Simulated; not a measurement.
# MgO: the cost of one run

Computed with an electronic-structure code (DFT PBE, scalar-relativistic, plane waves, PAW, unless a step's input says otherwise).

29 further runs of the same task are left out: 29 set aside as unsound or not needed. Runs told in other sessions of the task aren't counted.

### Step 1. The starting structure

It takes space group P3m1 (No. 156, trigonal). Conventional cell: a = 3.137 Å, b = 3.137 Å, c = 28.000 Å, α = 90.00°, β = 90.00°, γ = 120.00°. Mg (site symmetry 3m) is surrounded by 3 O at 1.90 Å. Around O (site symmetry 3m) lie 3 Mg at 1.90 Å.

Coordinates:

```cif
data_structure
_symmetry_space_group_name_H-M 'P3m1'
_symmetry_Int_Tables_number 156
_cell_length_a 3.1370
_cell_length_b 3.1370
_cell_length_c 28.0000
_cell_angle_alpha 90.000
_cell_angle_beta 90.000
_cell_angle_gamma 120.000
_cell_volume 238.63
loop_
_atom_site_label
_atom_site_type_symbol
_atom_site_symmetry_multiplicity
_atom_site_Wyckoff_symbol
_atom_site_fract_x
_atom_site_fract_y
_atom_site_fract_z
_atom_site_occupancy
Mg1 Mg 1 b 0.33333 0.66667 0.51020 1
O1 O 1 c 0.66667 0.33333 0.48980 1
```

This is the geometry of the first run shown, built on a cell relaxed beforehand with the same method.

### Step 2. What is varied

Atoms count from 1 in the order of the input.

The lattice constant and the buckling of a sheet are varied, nothing relaxed.

The axes are (1) lattice constant a of the sheet (both vectors scaled alike): 8 values from 3.137 to 3.434 Å; (2) buckling: height of Mg1 above O2: 8 values from 0.000 to 1.000 Å.

Nothing else is relaxed. Points are written as (first, second).

### Step 3. The run at (3.137 Å, 0.571 Å)

Along c the cell is not periodic, so the sheet has no images above or below.

Input file input.yaml:

```yaml
crystal:
  lattice:
    - [3.137, 0.0, 0.0]
    - [-1.5685, 2.7167216917, 0.0]
    - [0.0, 0.0, 28.0]
  atoms:
    - { symbol: Mg, position: [0.3333333333, 0.6666666667, 0.5101964286] }
    - { symbol: O, position: [0.6666666667, 0.3333333333, 0.4898035714] }
  periodic: [true, true, false]
basis:
  ecutwfc: 420
kpoints:
  mp_grid: { grid: [9, 9, 1] }
hamiltonian:
  xc: pbe
  pseudopotentials: { kind: paw, paw: { folder: soft_1 } }
scf:
  occupations: { method: gaussian, width: 0.02 }
output:
  forces: true
  stress: true
  eigenvalues: true
```

Run with:

```
> dft run input.yaml --threads 1 --pin off --max-ram 3072MiB --backend cpu --events-out ev --progress --plain --runs-dir out
```

Q: Estimate wall time and peak memory on 1 thread of Arm Neoverse V1, shared host.

About 5.2 s, with a peak of 0.38 GiB.
